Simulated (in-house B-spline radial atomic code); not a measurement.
# Hs: excited configurations

How much energy does it take to promote electrons of Hs to other shells? Each configuration is solved by itself and compared with the reference.

The numbers are computed with in-house B-spline radial atomic code version 1 (scalar-relativistic (spin-free one-electron X2C) r2SCAN0, spin-polarised, spherical density, exact exchange averaged over the configuration, Fermi nucleus, basis-set limit), except any that are marked as measured or tabulated.

**1. The atom as given**

```
element       : hassium (Z = 108)
charge        : 0
electrons     : 108
configuration : [Rn] 5f14 6d6 7s2
Hamiltonian   : scalar-relativistic (X2C)
nucleus       : Fermi, rms radius 5.967 fm
```

Outer shells as boxes (Hund's rule):

[Rn] 5f14 6d6 7s2
```
[Rn] core
5f [↑↓][↑↓][↑↓][↑↓][↑↓][↑↓][↑↓]
6d [↑↓][↑ ][↑ ][↑ ][↑ ]
7s [↑↓]
```

Where spins are not typed, each open shell is filled with up spins first.

**2. The reference configuration**

Settings of the run:

```ini
Z = 108
electrons = 108.0
configuration = [Rn] 5f14 6d6 7s2
hamiltonian = x2c
method = r2scan0
spin_polarised = True
nucleus = fermi
rms_radius = 5.966643181944908
mass_number = 269
atomic_mass = 269.133649
speed_of_light = 137.035999084
exact_exchange = averaged over the configuration
```

On the command line:

```sh
$ python run_scf.py task.json out
```

The settings of every run stand in task.json; they run in order.

Results of the run (chosen fields of its result record, rounded):

```text
status: converged
scf [iteration, energy, orbital gradient]:
  - [1, -42612.0865942, 0.315]
  - [2, -42612.1211698, 0.00423]
  - [3, -42612.1216186, 0.00151]
  - [4, -42612.1216633, 0.000976]
  - [5, -42612.1216834, 0.000229]
  - [6, -42612.1216846, 0.000152]
  - [7, -42612.1216857, 5.34e-05]
  - [8, -42612.1216857, 1.47e-05]
  - [9, -42612.1216858, 1.27e-06]
  - [10, -42612.1216858, 2.87e-07]
energy [hartree]: {"total": -42612.1216858, "kinetic": 58547.2923168, "nuclear": -115982.075719, "coulomb": 15486.2041209, "exact_exchange": -163.098015071, "xc": -500.444389706}
orbitals [hartree, bohr; first row names the columns]:
  - ["name", "occ", "eps", "<r>", "<r^2>", "<1/r>", "r_max"]
  - ["1s up", 1.0, -6375.9485, 0.0094696, 0.00013513, 209.61, 0.0046561]
  - ["1s down", 1.0, -6375.9489, 0.0094696, 0.00013513, 209.61, 0.0046561]
  - ["2s up", 1.0, -1276.8034, 0.042848, 0.0022567, 51.923, 0.036542]
  - ["2s down", 1.0, -1276.797, 0.042848, 0.0022567, 51.924, 0.036542]
  - ["2p up", 3.0, -998.83693, 0.042427, 0.002235, 31.123, 0.032277]
  - ["2p down", 3.0, -998.83097, 0.042427, 0.002235, 31.123, 0.032277]
  - ["3s up", 1.0, -340.02055, 0.11373, 0.014994, 17.571, 0.10608]
  - ["3s down", 1.0, -340.01976, 0.11373, 0.014994, 17.571, 0.10608]
  - ["3p up", 3.0, -264.89603, 0.12133, 0.017233, 12.192, 0.11222]
  - ["3p down", 3.0, -264.89511, 0.12133, 0.017233, 12.192, 0.11222]
  - ["3d up", 5.0, -209.48841, 0.11318, 0.014974, 10.584, 0.093434]
  - ["3d down", 5.0, -209.48454, 0.11318, 0.014974, 10.584, 0.093435]
  - ["4s up", 1.0, -95.661217, 0.24459, 0.067756, 7.253, 0.23546]
  - ["4s down", 1.0, -95.656798, 0.2446, 0.067759, 7.2526, 0.23546]
  - ["4p up", 3.0, -71.064908, 0.26926, 0.082551, 5.4639, 0.25805]
  - ["4p down", 3.0, -71.061562, 0.26926, 0.082551, 5.4637, 0.25806]
  - ["4d up", 5.0, -50.121324, 0.28048, 0.090513, 4.759, 0.26265]
  - ["4d down", 5.0, -50.11615, 0.28049, 0.090514, 4.7588, 0.26266]
  - ["5s up", 1.0, -23.923995, 0.4903, 0.26896, 3.2275, 0.47338]
  - ["5s down", 1.0, -23.910648, 0.49037, 0.26905, 3.2273, 0.47337]
  - ["5p up", 3.0, -15.816165, 0.55762, 0.34909, 2.5268, 0.53248]
  - ["5p down", 3.0, -15.804778, 0.5578, 0.3493, 2.5258, 0.53258]
  - ["4f up", 7.0, -31.024111, 0.26813, 0.083021, 4.373, 0.22239]
  - ["4f down", 7.0, -31.020407, 0.26812, 0.083013, 4.3731, 0.22239]
  - ["5d up", 5.0, -8.3673298, 0.63844, 0.46224, 2.1055, 0.59153]
  - ["5d down", 5.0, -8.3571153, 0.63852, 0.46222, 2.1046, 0.59177]
  - ["6s up", 1.0, -4.0381982, 1.0389, 1.2059, 1.3635, 0.96177]
  - ["6s down", 1.0, -3.9898836, 1.0297, 1.1832, 1.3782, 0.9585]
  - ["6p up", 3.0, -1.9550886, 1.2983, 1.8961, 1.0137, 1.1595]
  - ["6p down", 3.0, -1.8461493, 1.2783, 1.8369, 1.033, 1.1495]
  - ["5f up", 7.0, -1.717902, 0.8048, 0.76299, 1.623, 0.67041]
  - ["5f down", 7.0, -1.6995337, 0.79854, 0.74843, 1.6318, 0.66995]
  - ["6d up", 5.0, -0.28158029, 2.0319, 4.8546, 0.63673, 1.5956]
  - ["6d down", 1.0, -0.17436195, 2.1636, 5.671, 0.61164, 1.5944]
  - ["7s up", 1.0, -0.35115242, 2.7195, 8.3712, 0.47654, 2.3387]
  - ["7s down", 1.0, -0.27010523, 2.9506, 9.9198, 0.43258, 2.4581]
sum_r [bohr^k]: {"-1": 1159.062, "1": 60.83616, "2": 82.65838}
```

It took 1.3 s on 1 thread, shared host.

Meta-GGA runs start from a PBE run whose iterations are not counted.

**3. Run with [Xe] 4f14 5d9 5f14 6s2 6p6 6d6 7s2 8p1**

The settings differ from step 2 so:

```diff
@@ -2,3 +2,3 @@
 electrons = 108.0
-configuration = [Rn] 5f14 6d6 7s2
+configuration = [Xe] 4f14 5d9 5f14 6s2 6p6 6d6 7s2 8p1
 hamiltonian = x2c
```

Result record:

```text
status: converged
iterations: 9
energy [hartree]: {"total": -42603.6713033, "kinetic": 58539.8792524, "nuclear": -115899.905262, "coulomb": 15418.4139237, "exact_exchange": -162.525534442, "xc": -499.533682709}
orbitals [hartree, bohr; first row names the columns]:
  - ["name", "occ", "eps", "<r>"]
  - ["1s up", 1.0, -6376.7236, 0.0094696]
  - ["1s down", 1.0, -6376.7236, 0.0094696]
  - ["2s up", 1.0, -1277.5907, 0.042847]
  - ["2s down", 1.0, -1277.5635, 0.042847]
  - ["2p up", 3.0, -999.62448, 0.042427]
  - ["2p down", 3.0, -999.59817, 0.042426]
  - ["3s up", 1.0, -340.75941, 0.11373]
  - ["3s down", 1.0, -340.75159, 0.11372]
  - ["3p up", 3.0, -265.63338, 0.12132]
  - ["3p down", 3.0, -265.6242, 0.12132]
  - ["3d up", 5.0, -210.23317, 0.11318]
  - ["3d down", 5.0, -210.21225, 0.11318]
  - ["4s up", 1.0, -96.38066, 0.24456]
  - ["4s down", 1.0, -96.357516, 0.24459]
  - ["4p up", 3.0, -71.778864, 0.26922]
  - ["4p down", 3.0, -71.761481, 0.26924]
  - ["4d up", 5.0, -50.835309, 0.28042]
  - ["4d down", 5.0, -50.810388, 0.28051]
  - ["5s up", 1.0, -24.611584, 0.48971]
  - ["5s down", 1.0, -24.522445, 0.48947]
  - ["5p up", 3.0, -16.480789, 0.55619]
  - ["5p down", 3.0, -16.374726, 0.55633]
  - ["4f up", 7.0, -31.737408, 0.26804]
  - ["4f down", 7.0, -31.71696, 0.26799]
  - ["5d up", 5.0, -8.997526, 0.63479]
  - ["5d down", 4.0, -8.9183027, 0.63532]
  - ["5f up", 7.0, -2.2802112, 0.78644]
  - ["5f down", 7.0, -2.2012953, 0.7845]
  - ["6s up", 1.0, -4.5022475, 1.0259]
  - ["6s down", 1.0, -4.4238071, 1.0186]
  - ["6p up", 3.0, -2.3503361, 1.2695]
  - ["6p down", 3.0, -2.2196593, 1.2542]
  - ["6d up", 5.0, -0.56817616, 1.8545]
  - ["6d down", 1.0, -0.44801475, 1.9178]
  - ["7s up", 1.0, -0.5647468, 2.5145]
  - ["7s down", 1.0, -0.47748429, 2.6704]
  - ["8p up", 1.0, -0.047301681, 11.046]
sum_r [bohr^k]: {"-1": 1158.306, "1": 69.17286, "2": 207.1863}
energy_minus_base [hartree]: 8.45038245
```

It took 2.3 s on 1 thread, shared host.

energy_minus_base is the energy less that of the reference run.

**4. Configuration [Rn] 5f14 6d5 7s2 8s1**

The settings differ from step 3 so:

```diff
@@ -2,3 +2,3 @@
 electrons = 108.0
-configuration = [Xe] 4f14 5d9 5f14 6s2 6p6 6d6 7s2 8p1
+configuration = [Rn] 5f14 6d5 7s2 8s1
 hamiltonian = x2c
```

Result record:

```text
status: converged
iterations: 11
energy [hartree]: {"total": -42611.9513939, "kinetic": 58547.5150053, "nuclear": -115958.472682, "coulomb": 15462.4265927, "exact_exchange": -163.119061092, "xc": -500.30124929}
orbitals [hartree, bohr; first row names the columns]:
  - ["name", "occ", "eps", "<r>"]
  - ["1s up", 1.0, -6376.1703, 0.0094696]
  - ["1s down", 1.0, -6376.1707, 0.0094696]
  - ["2s up", 1.0, -1277.029, 0.042848]
  - ["2s down", 1.0, -1277.0202, 0.042848]
  - ["2p up", 3.0, -999.06239, 0.042427]
  - ["2p down", 3.0, -999.05425, 0.042427]
  - ["3s up", 1.0, -340.24481, 0.11373]
  - ["3s down", 1.0, -340.24367, 0.11373]
  - ["3p up", 3.0, -265.12022, 0.12133]
  - ["3p down", 3.0, -265.11891, 0.12133]
  - ["3d up", 5.0, -209.71321, 0.11318]
  - ["3d down", 5.0, -209.70793, 0.11318]
  - ["4s up", 1.0, -95.886015, 0.24459]
  - ["4s down", 1.0, -95.879894, 0.2446]
  - ["4p up", 3.0, -71.289442, 0.26926]
  - ["4p down", 3.0, -71.284806, 0.26926]
  - ["4d up", 5.0, -50.346118, 0.28048]
  - ["4d down", 5.0, -50.339011, 0.28049]
  - ["5s up", 1.0, -24.150459, 0.49029]
  - ["5s down", 1.0, -24.132134, 0.49038]
  - ["5p up", 3.0, -16.042212, 0.55761]
  - ["5p down", 3.0, -16.026616, 0.55785]
  - ["4f up", 7.0, -31.248612, 0.26813]
  - ["4f down", 7.0, -31.24351, 0.26812]
  - ["5d up", 5.0, -8.5934971, 0.63848]
  - ["5d down", 5.0, -8.5794277, 0.63855]
  - ["6s up", 1.0, -4.2713695, 1.0391]
  - ["6s down", 1.0, -4.2052822, 1.027]
  - ["6p up", 3.0, -2.1893994, 1.295]
  - ["6p down", 3.0, -2.0431914, 1.27]
  - ["5f up", 7.0, -1.9453378, 0.80508]
  - ["5f down", 7.0, -1.9199799, 0.79674]
  - ["6d up", 5.0, -0.48803617, 1.9238]
  - ["7s up", 1.0, -0.51522746, 2.5583]
  - ["7s down", 1.0, -0.40626674, 2.7904]
  - ["8s up", 1.0, -0.073339462, 7.708]
sum_r [bohr^k]: {"-1": 1158.845, "1": 65.47161, "2": 137.6683}
energy_minus_base [hartree]: 0.170291865
```

It took 1.1 s on 1 thread, shared host.

**5. [Rn] 5f14 6d5 6f1 7s2**

The settings differ from step 4 so:

```diff
@@ -2,3 +2,3 @@
 electrons = 108.0
-configuration = [Rn] 5f14 6d5 7s2 8s1
+configuration = [Rn] 5f14 6d5 6f1 7s2
 hamiltonian = x2c
```

Result record:

```text
status: converged
iterations: 9
energy [hartree]: {"total": -42611.8822773, "kinetic": 58547.4044249, "nuclear": -115949.809814, "coulomb": 15453.8922069, "exact_exchange": -163.103082139, "xc": -500.266012711}
orbitals [hartree, bohr; first row names the columns]:
  - ["name", "occ", "eps", "<r>"]
  - ["1s up", 1.0, -6376.2501, 0.0094696]
  - ["1s down", 1.0, -6376.2506, 0.0094696]
  - ["2s up", 1.0, -1277.1085, 0.042848]
  - ["2s down", 1.0, -1277.0998, 0.042848]
  - ["2p up", 3.0, -999.14194, 0.042427]
  - ["2p down", 3.0, -999.13382, 0.042427]
  - ["3s up", 1.0, -340.32427, 0.11373]
  - ["3s down", 1.0, -340.32321, 0.11373]
  - ["3p up", 3.0, -265.19971, 0.12133]
  - ["3p down", 3.0, -265.19844, 0.12133]
  - ["3d up", 5.0, -209.79271, 0.11318]
  - ["3d down", 5.0, -209.78745, 0.11318]
  - ["4s up", 1.0, -95.965437, 0.24459]
  - ["4s down", 1.0, -95.959433, 0.2446]
  - ["4p up", 3.0, -71.368892, 0.26926]
  - ["4p down", 3.0, -71.364333, 0.26926]
  - ["4d up", 5.0, -50.425573, 0.28048]
  - ["4d down", 5.0, -50.418533, 0.28049]
  - ["5s up", 1.0, -24.229818, 0.49029]
  - ["5s down", 1.0, -24.211645, 0.49038]
  - ["5p up", 3.0, -16.121608, 0.55761]
  - ["5p down", 3.0, -16.106105, 0.55785]
  - ["4f up", 7.0, -31.328073, 0.26813]
  - ["4f down", 7.0, -31.323028, 0.26812]
  - ["5d up", 5.0, -8.6728462, 0.63847]
  - ["5d down", 5.0, -8.65891, 0.63855]
  - ["6s up", 1.0, -4.350435, 1.0391]
  - ["6s down", 1.0, -4.2845959, 1.027]
  - ["6p up", 3.0, -2.2684868, 1.2948]
  - ["6p down", 3.0, -2.1224078, 1.2701]
  - ["5f up", 7.0, -2.0246235, 0.80506]
  - ["5f down", 7.0, -1.9994066, 0.79673]
  - ["6d up", 5.0, -0.56618481, 1.92]
  - ["6f up", 1.0, -0.021222387, 17.45]
  - ["7s up", 1.0, -0.59197769, 2.5512]
  - ["7s down", 1.0, -0.48295712, 2.7532]
sum_r [bohr^k]: {"-1": 1158.765, "1": 75.14946, "2": 405.2267}
energy_minus_base [hartree]: 0.239408504
```

Run time: 3.2 s. Hardware: 1 thread, shared host.

**6. [Rn] 5f13 6d6 7s2 8s1**

The settings differ from step 5 so:

```diff
@@ -2,3 +2,3 @@
 electrons = 108.0
-configuration = [Rn] 5f14 6d5 6f1 7s2
+configuration = [Rn] 5f13 6d6 7s2 8s1
 hamiltonian = x2c
```

Result record:

```text
status: converged
iterations: 12
energy [hartree]: {"total": -42610.3813182, "kinetic": 58547.2146266, "nuclear": -115928.260566, "coulomb": 15433.2794533, "exact_exchange": -162.772949221, "xc": -499.841882576}
orbitals [hartree, bohr; first row names the columns]:
  - ["name", "occ", "eps", "<r>"]
  - ["1s up", 1.0, -6376.4567, 0.0094696]
  - ["1s down", 1.0, -6376.4569, 0.0094696]
  - ["2s up", 1.0, -1277.3335, 0.042848]
  - ["2s down", 1.0, -1277.3253, 0.042848]
  - ["2p up", 3.0, -999.36689, 0.042428]
  - ["2p down", 3.0, -999.35908, 0.042428]
  - ["3s up", 1.0, -340.58127, 0.11373]
  - ["3s down", 1.0, -340.56672, 0.11373]
  - ["3p up", 3.0, -265.45757, 0.12133]
  - ["3p down", 3.0, -265.44101, 0.12133]
  - ["3d up", 5.0, -210.04913, 0.11319]
  - ["3d down", 5.0, -210.03052, 0.11318]
  - ["4s up", 1.0, -96.213405, 0.24457]
  - ["4s down", 1.0, -96.201215, 0.24459]
  - ["4p up", 3.0, -71.613589, 0.26925]
  - ["4p down", 3.0, -71.604985, 0.26925]
  - ["4d up", 5.0, -50.670108, 0.28046]
  - ["4d down", 5.0, -50.657966, 0.28046]
  - ["5s up", 1.0, -24.472117, 0.49004]
  - ["5s down", 1.0, -24.42009, 0.48988]
  - ["5p up", 3.0, -16.354209, 0.55688]
  - ["5p down", 3.0, -16.293227, 0.55683]
  - ["4f up", 7.0, -31.578701, 0.26808]
  - ["4f down", 7.0, -31.560199, 0.26814]
  - ["5d up", 5.0, -8.8869102, 0.63624]
  - ["5d down", 5.0, -8.8169388, 0.63625]
  - ["6s up", 1.0, -4.4468069, 1.0281]
  - ["6s down", 1.0, -4.3608225, 1.0206]
  - ["6p up", 3.0, -2.3044542, 1.2723]
  - ["6p down", 3.0, -2.1663471, 1.2575]
  - ["5f up", 7.0, -2.1936796, 0.79115]
  - ["5f down", 6.0, -2.131027, 0.7869]
  - ["6d up", 5.0, -0.52804258, 1.8578]
  - ["6d down", 1.0, -0.40519684, 1.9302]
  - ["7s up", 1.0, -0.52377359, 2.5182]
  - ["7s down", 1.0, -0.43810432, 2.6931]
  - ["8s up", 1.0, -0.07392501, 7.6495]
sum_r [bohr^k]: {"-1": 1158.567, "1": 65.77056, "2": 137.2494}
energy_minus_base [hartree]: 1.74036759
```

Wall time 1.2 s (1 thread, shared host).

**7. Run with [Rn] 5f14 6d6 7s1 8s1**

The settings differ from step 6 so:

```diff
@@ -2,3 +2,3 @@
 electrons = 108.0
-configuration = [Rn] 5f13 6d6 7s2 8s1
+configuration = [Rn] 5f14 6d6 7s1 8s1
 hamiltonian = x2c
```

Result record:

```text
status: converged
iterations: 14
energy [hartree]: {"total": -42611.8770482, "kinetic": 58546.6336116, "nuclear": -115964.336203, "coulomb": 15469.2740517, "exact_exchange": -163.086542554, "xc": -500.361966259}
orbitals [hartree, bohr; first row names the columns]:
  - ["name", "occ", "eps", "<r>"]
  - ["1s up", 1.0, -6376.1091, 0.0094696]
  - ["1s down", 1.0, -6376.108, 0.0094696]
  - ["2s up", 1.0, -1276.9614, 0.042848]
  - ["2s down", 1.0, -1276.954, 0.042848]
  - ["2p up", 3.0, -998.99464, 0.042427]
  - ["2p down", 3.0, -998.98822, 0.042427]
  - ["3s up", 1.0, -340.17834, 0.11373]
  - ["3s down", 1.0, -340.17677, 0.11373]
  - ["3p up", 3.0, -265.05375, 0.12133]
  - ["3p down", 3.0, -265.05242, 0.12133]
  - ["3d up", 5.0, -209.64605, 0.11318]
  - ["3d down", 5.0, -209.64178, 0.11318]
  - ["4s up", 1.0, -95.819417, 0.24459]
  - ["4s down", 1.0, -95.813647, 0.2446]
  - ["4p up", 3.0, -71.22301, 0.26926]
  - ["4p down", 3.0, -71.218743, 0.26926]
  - ["4d up", 5.0, -50.279464, 0.28048]
  - ["4d down", 5.0, -50.273367, 0.28049]
  - ["5s up", 1.0, -24.082694, 0.4903]
  - ["5s down", 1.0, -24.067146, 0.49038]
  - ["5p up", 3.0, -15.97471, 0.55762]
  - ["5p down", 3.0, -15.961815, 0.55776]
  - ["4f up", 7.0, -31.182175, 0.26813]
  - ["4f down", 7.0, -31.177726, 0.26812]
  - ["5d up", 5.0, -8.5258905, 0.63843]
  - ["5d down", 5.0, -8.5137962, 0.63848]
  - ["6s up", 1.0, -4.198041, 1.0392]
  - ["6s down", 1.0, -4.145008, 1.0304]
  - ["6p up", 3.0, -2.1174715, 1.2996]
  - ["6p down", 3.0, -2.0023137, 1.2739]
  - ["5f up", 7.0, -1.8766777, 0.80508]
  - ["5f down", 7.0, -1.8558497, 0.79839]
  - ["6d up", 5.0, -0.44066719, 1.9765]
  - ["6d down", 1.0, -0.30492908, 2.0353]
  - ["7s up", 1.0, -0.49647869, 2.6032]
  - ["8s up", 1.0, -0.071362664, 7.8713]
sum_r [bohr^k]: {"-1": 1158.896, "1": 65.22791, "2": 138.2772}
energy_minus_base [hartree]: 0.244637525
```

Run time: 1.3 s. Hardware: 1 thread, shared host.

**8. Configuration [Rn] 5f14 6d6 7s1 7d1**

The settings differ from step 7 so:

```diff
@@ -2,3 +2,3 @@
 electrons = 108.0
-configuration = [Rn] 5f14 6d6 7s1 8s1
+configuration = [Rn] 5f14 6d6 7s1 7d1
 hamiltonian = x2c
```

Result record:

```text
status: converged
iterations: 9
energy [hartree]: {"total": -42611.8333663, "kinetic": 58546.5316495, "nuclear": -115960.455812, "coulomb": 15465.5051063, "exact_exchange": -163.071124028, "xc": -500.343186432}
orbitals [hartree, bohr; first row names the columns]:
  - ["name", "occ", "eps", "<r>"]
  - ["1s up", 1.0, -6376.1445, 0.0094696]
  - ["1s down", 1.0, -6376.1435, 0.0094696]
  - ["2s up", 1.0, -1276.9964, 0.042848]
  - ["2s down", 1.0, -1276.9891, 0.042848]
  - ["2p up", 3.0, -999.02969, 0.042427]
  - ["2p down", 3.0, -999.02328, 0.042427]
  - ["3s up", 1.0, -340.21332, 0.11373]
  - ["3s down", 1.0, -340.21181, 0.11373]
  - ["3p up", 3.0, -265.08876, 0.12133]
  - ["3p down", 3.0, -265.08745, 0.12133]
  - ["3d up", 5.0, -209.68106, 0.11318]
  - ["3d down", 5.0, -209.6768, 0.11318]
  - ["4s up", 1.0, -95.854381, 0.24459]
  - ["4s down", 1.0, -95.848696, 0.2446]
  - ["4p up", 3.0, -71.258, 0.26926]
  - ["4p down", 3.0, -71.25379, 0.26926]
  - ["4d up", 5.0, -50.314462, 0.28048]
  - ["4d down", 5.0, -50.308412, 0.28049]
  - ["5s up", 1.0, -24.117622, 0.4903]
  - ["5s down", 1.0, -24.102181, 0.49038]
  - ["5p up", 3.0, -16.009678, 0.55762]
  - ["5p down", 3.0, -15.996845, 0.55776]
  - ["4f up", 7.0, -31.217179, 0.26813]
  - ["4f down", 7.0, -31.21277, 0.26812]
  - ["5d up", 5.0, -8.5608137, 0.63843]
  - ["5d down", 5.0, -8.5488131, 0.63848]
  - ["6s up", 1.0, -4.2327545, 1.0392]
  - ["6s down", 1.0, -4.1799013, 1.0304]
  - ["6p up", 3.0, -2.1523694, 1.2994]
  - ["6p down", 3.0, -2.0372823, 1.274]
  - ["5f up", 7.0, -1.9115618, 0.80507]
  - ["5f down", 7.0, -1.890827, 0.79839]
  - ["6d up", 5.0, -0.4749551, 1.9732]
  - ["6d down", 1.0, -0.33949658, 2.0187]
  - ["7s up", 1.0, -0.52960078, 2.5997]
  - ["7d up", 1.0, -0.035210526, 10.78]
sum_r [bohr^k]: {"-1": 1158.86, "1": 68.09916, "2": 200.1276}
energy_minus_base [hartree]: 0.288319427
```

Wall time 2.1 s (1 thread, shared host).

**9. Energies above the reference**

| net move | configuration | 2|M_S|+1 | energy above the reference (eV) | largest <r> (bohr) |
| --- | --- | --- | --- | --- |
| 6d → 8s | [Rn] 5f14 6d5 7s2 8s1 | 7 | 4.634 | 7.71 |
| 6d → 6f | [Rn] 5f14 6d5 6f1 7s2 | 7 | 6.515 | 17.4 |
| 7s → 8s | [Rn] 5f14 6d6 7s1 8s1 | 7 | 6.657 | 7.87 |
| 7s → 7d | [Rn] 5f14 6d6 7s1 7d1 | 7 | 7.846 | 10.8 |
| 5f → 8s | [Rn] 5f13 6d6 7s2 8s1 | 7 | 47.358 | 7.65 |
| 5d → 8p | [Xe] 4f14 5d9 5f14 6s2 6p6 6d6 7s2 8p1 | 7 | 229.95 | 11.0 |

What this shows: The energies run from 4.634 eV (6d → 8s) to 229.95 eV (5d → 8p). 3 of them lie more than 60 % above minus the reference's highest level (4.745 eV), in the range where a state can decay by emitting an electron. Two partly filled shells share a symmetry and can mix in the average, which may lower the energy, for: 5d → 8p. The reference has 2|M_S|+1 = 5; 6 of the configurations differ from it in spin. These are spherical averages at the typed spins, not spectroscopic levels.
